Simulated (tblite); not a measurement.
# SiP3H7 (SMILES [SiH3]P(P)P), step by step

Wanted: a single-point energy (IPEA1-xTB), then the energy (IPEA1-xTB), then a single-point energy (IPEA1-xTB) of SiP3H7. The setting varied is the electronic temperature. 

The calculation is run with tblite 0.8.0.

3 further runs of the same task are left out: 3 set aside as unsound or not needed.

## Step 1: The system as given

SiP3H7: 11 atoms, total charge 0, spin state singlet. As SMILES, `[SiH3]P(P)P`. Geometry: relaxed at GFN2-xTB. This is one conformer, not always the lowest.

Bond lengths: Si1–P2 2.257 Å, P2–P3 2.171 Å, P2–P4 2.170 Å, Si1–H5 1.464 Å, Si1–H6 1.461 Å, Si1–H7 1.465 Å, P3–H8 1.394 Å, P3–H9 1.398 Å, P4–H10 1.390 Å, P4–H11 1.395 Å. Some angles: Si1–P2–P3 96.6°, Si1–P2–P4 98.7°, P3–P2–P4 100.1°, P2–Si1–H5 105.6°, P2–Si1–H6 105.3°, P2–Si1–H7 111.6°, P2–P3–H8 93.7°, P2–P3–H9 97.3°, P2–P4–H10 93.5°, P2–P4–H11 93.4°.

## Step 2: The energy at IPEA1-xTB (ALPB hexadecane, electronic temperature 50 K, solution state reference) (run 1)

Input file calc.py:

```python
import json
import numpy as np
from ase import Atoms
from ase.units import Bohr
from tblite.ase import TBLite
from ase.units import kcal, mol as mol_
from ase.units import Debye

molecule = Atoms(["Si", "P", "P", "P", "H", "H", "H", "H", "H", "H", "H"], positions=Bohr * np.array([
    [-0.686235, 3.460939, 0.424225],
    [-1.631079, -0.668302, -0.073794],
    [0.159682, -1.982417, 3.376317],
    [1.269386, -1.643003, -2.803692],
    [-1.552316, 4.708404, -1.888706],
    [-2.098616, 4.266132, 2.656180],
    [2.033591, 3.851073, 0.768967],
    [-0.402757, -4.512893, 2.906361],
    [2.597315, -2.265574, 2.399858],
    [-0.239731, -1.036666, -4.865553],
    [0.550761, -4.177693, -2.900163],
]))
start = molecule.get_positions()

molecule.calc = TBLite(
    method="IPEA1-xTB",
    multiplicity=1,
    electronic_temperature=50,
    solvation=("alpb", "hexadecane", "reference"),
)
print(f"Potential energy: {molecule.get_potential_energy() / (kcal / mol_):.6f} kcal/mol")
print(f"Dipole: {np.linalg.norm(molecule.get_dipole_moment()) / Debye:.4f} D")
print("Charges:", np.round(molecule.get_charges(), 4))
json.dump(dict(energy=molecule.get_potential_energy(), forces=molecule.get_forces().tolist(), dipole=molecule.get_dipole_moment().tolist(), charges=molecule.get_charges().tolist(),
               symbols=molecule.get_chemical_symbols(), start=start.tolist(), final=molecule.positions.tolist()), open("results.json", "w"))
```

Launch:

```bash
python calc.py
```

Log:

```text
------------------------------------------------------------
  cycle        total energy    energy error   density error
------------------------------------------------------------
      1     -13.45341015278  -1.3573336E+01   2.3578997E-01
      2     -13.46077721165  -7.3670589E-03   1.4066193E-01
      3     -13.42700953239   3.3767679E-02   9.3756108E-02
      4     -13.46220386442  -3.5194332E-02   2.3935073E-02
      5     -13.46483270334  -2.6288389E-03   2.8668733E-03
      6     -13.46485150626  -1.8802916E-05   1.5580723E-03
      7     -13.46485405889  -2.5526306E-06   3.9765315E-04
      8     -13.46485464397  -5.8507702E-07   8.5106711E-05
      9     -13.46485466026  -1.6294758E-08   2.8596426E-05
     10     -13.46485466236  -2.0984121E-09   1.6019965E-05
------------------------------------------------------------

 total:                                   0.024 sec
Potential energy: -8449.323865 kcal/mol
Dipole: 1.5985 D
Charges: [ 0.1348 -0.0477 -0.0389 -0.0331 -0.0422 -0.0412 -0.0402  0.0262  0.0288
  0.0266  0.027 ]
```

It took 0.41 s on 1 thread of Intel Xeon at 2.50GHz (Skylake/Cascade Lake), shared host.

## Step 3: The energy at IPEA1-xTB (ALPB hexadecane, solution state reference) (run 2)

Input file job.py:

```python
"""IPEA1-xTB single point with ASE"""
import json
import numpy as np
from ase import Atoms
from ase.units import Bohr
from tblite.ase import TBLite
from ase.units import Debye

system = Atoms(["Si", "P", "P", "P", "H", "H", "H", "H", "H", "H", "H"], positions=Bohr * np.array([
    [-0.686235, 3.460939, 0.424225],
    [-1.631079, -0.668302, -0.073794],
    [0.159682, -1.982417, 3.376317],
    [1.269386, -1.643003, -2.803692],
    [-1.552316, 4.708404, -1.888706],
    [-2.098616, 4.266132, 2.656180],
    [2.033591, 3.851073, 0.768967],
    [-0.402757, -4.512893, 2.906361],
    [2.597315, -2.265574, 2.399858],
    [-0.239731, -1.036666, -4.865553],
    [0.550761, -4.177693, -2.900163],
]))
start = system.get_positions()

system.calc = TBLite(
    method="IPEA1-xTB",
    electronic_temperature=300,
    solvation=("alpb", "hexadecane", "reference"),
)
print(f"Energy: {system.get_potential_energy():.6f} eV")
print(f"Dipole: {np.linalg.norm(system.get_dipole_moment()) / Debye:.4f} D")
print("Charges:", np.round(system.get_charges(), 4))
json.dump(dict(energy=system.get_potential_energy(), forces=system.get_forces().tolist(), dipole=system.get_dipole_moment().tolist(), charges=system.get_charges().tolist(),
               symbols=system.get_chemical_symbols(), start=start.tolist(), final=system.positions.tolist()), open("results.json", "w"))
```

Launch:

```bash
python job.py
```

Log:

```text
------------------------------------------------------------
  cycle        total energy    energy error   density error
------------------------------------------------------------
      1     -13.45341015278  -1.3573336E+01   2.3578997E-01
      2     -13.46077721165  -7.3670589E-03   1.4066193E-01
      3     -13.42700953239   3.3767679E-02   9.3756108E-02
      4     -13.46220386442  -3.5194332E-02   2.3935073E-02
      5     -13.46483270334  -2.6288389E-03   2.8668733E-03
      6     -13.46485150626  -1.8802916E-05   1.5580723E-03
      7     -13.46485405889  -2.5526306E-06   3.9765315E-04
      8     -13.46485464397  -5.8507702E-07   8.5106711E-05
      9     -13.46485466026  -1.6294758E-08   2.8596426E-05
     10     -13.46485466236  -2.0984121E-09   1.6019965E-05
------------------------------------------------------------

 total:                                   0.062 sec
Energy: -366.397358 eV
Dipole: 1.5985 D
Charges: [ 0.1348 -0.0477 -0.0389 -0.0331 -0.0422 -0.0412 -0.0402  0.0262  0.0288
  0.0266  0.027 ]
```

Run time: 1.3 s. Hardware: 1 thread of Intel Xeon at 2.50GHz (Skylake/Cascade Lake), shared host.

## Step 4: A single-point energy at IPEA1-xTB (ALPB hexadecane, electronic temperature 1000 K, solution state reference) (run 3)

Input file run.py:

```python
import json
import numpy as np
from ase import Atoms
from ase.units import Bohr
from tblite.ase import TBLite
from ase.units import kcal, mol as mol_
from ase.units import Debye

atoms = Atoms(["Si", "P", "P", "P", "H", "H", "H", "H", "H", "H", "H"], positions=Bohr * np.array([
    [-0.686235, 3.460939, 0.424225],
    [-1.631079, -0.668302, -0.073794],
    [0.159682, -1.982417, 3.376317],
    [1.269386, -1.643003, -2.803692],
    [-1.552316, 4.708404, -1.888706],
    [-2.098616, 4.266132, 2.656180],
    [2.033591, 3.851073, 0.768967],
    [-0.402757, -4.512893, 2.906361],
    [2.597315, -2.265574, 2.399858],
    [-0.239731, -1.036666, -4.865553],
    [0.550761, -4.177693, -2.900163],
]))
start = atoms.get_positions()

atoms.calc = TBLite(
    method="IPEA1-xTB",
    electronic_temperature=1000,
    solvation=("alpb", "hexadecane", "reference"),
)
print(f"E: {atoms.get_potential_energy() / (kcal / mol_):.6f} kcal/mol")
print(f"Dipole: {np.linalg.norm(atoms.get_dipole_moment()) / Debye:.4f} D")
print("Charges:", np.round(atoms.get_charges(), 4))
json.dump(dict(energy=atoms.get_potential_energy(), forces=atoms.get_forces().tolist(), dipole=atoms.get_dipole_moment().tolist(), charges=atoms.get_charges().tolist(),
               symbols=atoms.get_chemical_symbols(), start=start.tolist(), final=atoms.positions.tolist()), open("results.json", "w"))
```

Launch:

```bash
python run.py
```

Log:

```text
------------------------------------------------------------
  cycle        total energy    energy error   density error
------------------------------------------------------------
      1     -13.45341015278  -1.3573336E+01   2.3578997E-01
      2     -13.46077721166  -7.3670589E-03   1.4066193E-01
      3     -13.42700953239   3.3767679E-02   9.3756108E-02
      4     -13.46220386443  -3.5194332E-02   2.3935073E-02
      5     -13.46483270335  -2.6288389E-03   2.8668733E-03
      6     -13.46485150626  -1.8802916E-05   1.5580723E-03
      7     -13.46485405889  -2.5526306E-06   3.9765315E-04
      8     -13.46485464397  -5.8507706E-07   8.5106711E-05
      9     -13.46485466026  -1.6294752E-08   2.8596426E-05
     10     -13.46485466236  -2.0984103E-09   1.6019965E-05
------------------------------------------------------------

 total:                                   0.026 sec
E: -8449.323865 kcal/mol
Dipole: 1.5985 D
Charges: [ 0.1348 -0.0477 -0.0389 -0.0331 -0.0422 -0.0412 -0.0402  0.0262  0.0288
  0.0266  0.027 ]
```

Wall time 0.49 s (1 thread of Intel Xeon at 2.50GHz (Skylake/Cascade Lake), shared host).

## Step 5: Results

| quantity | value |
| --- | --- |
| run 1, IPEA1-xTB: total energy | -13.46485 Eh |
| run 1, IPEA1-xTB: dipole moment | 1.60 D |
| run 1, IPEA1-xTB: largest force on an atom | 1.330 eV/Å |

Mulliken charges (run 1, IPEA1-xTB) run from -0.05 on P2 to +0.13 on Si1. The largest force (run 3, IPEA1-xTB) is 1.33 eV/Å: the shape isn't a stationary point for this species at this level. The largest force (run 2, IPEA1-xTB) is 1.33 eV/Å: the shape isn't a stationary point for this species at this level. The largest force (run 1, IPEA1-xTB) is 1.33 eV/Å: the shape isn't a stationary point for this species at this level.
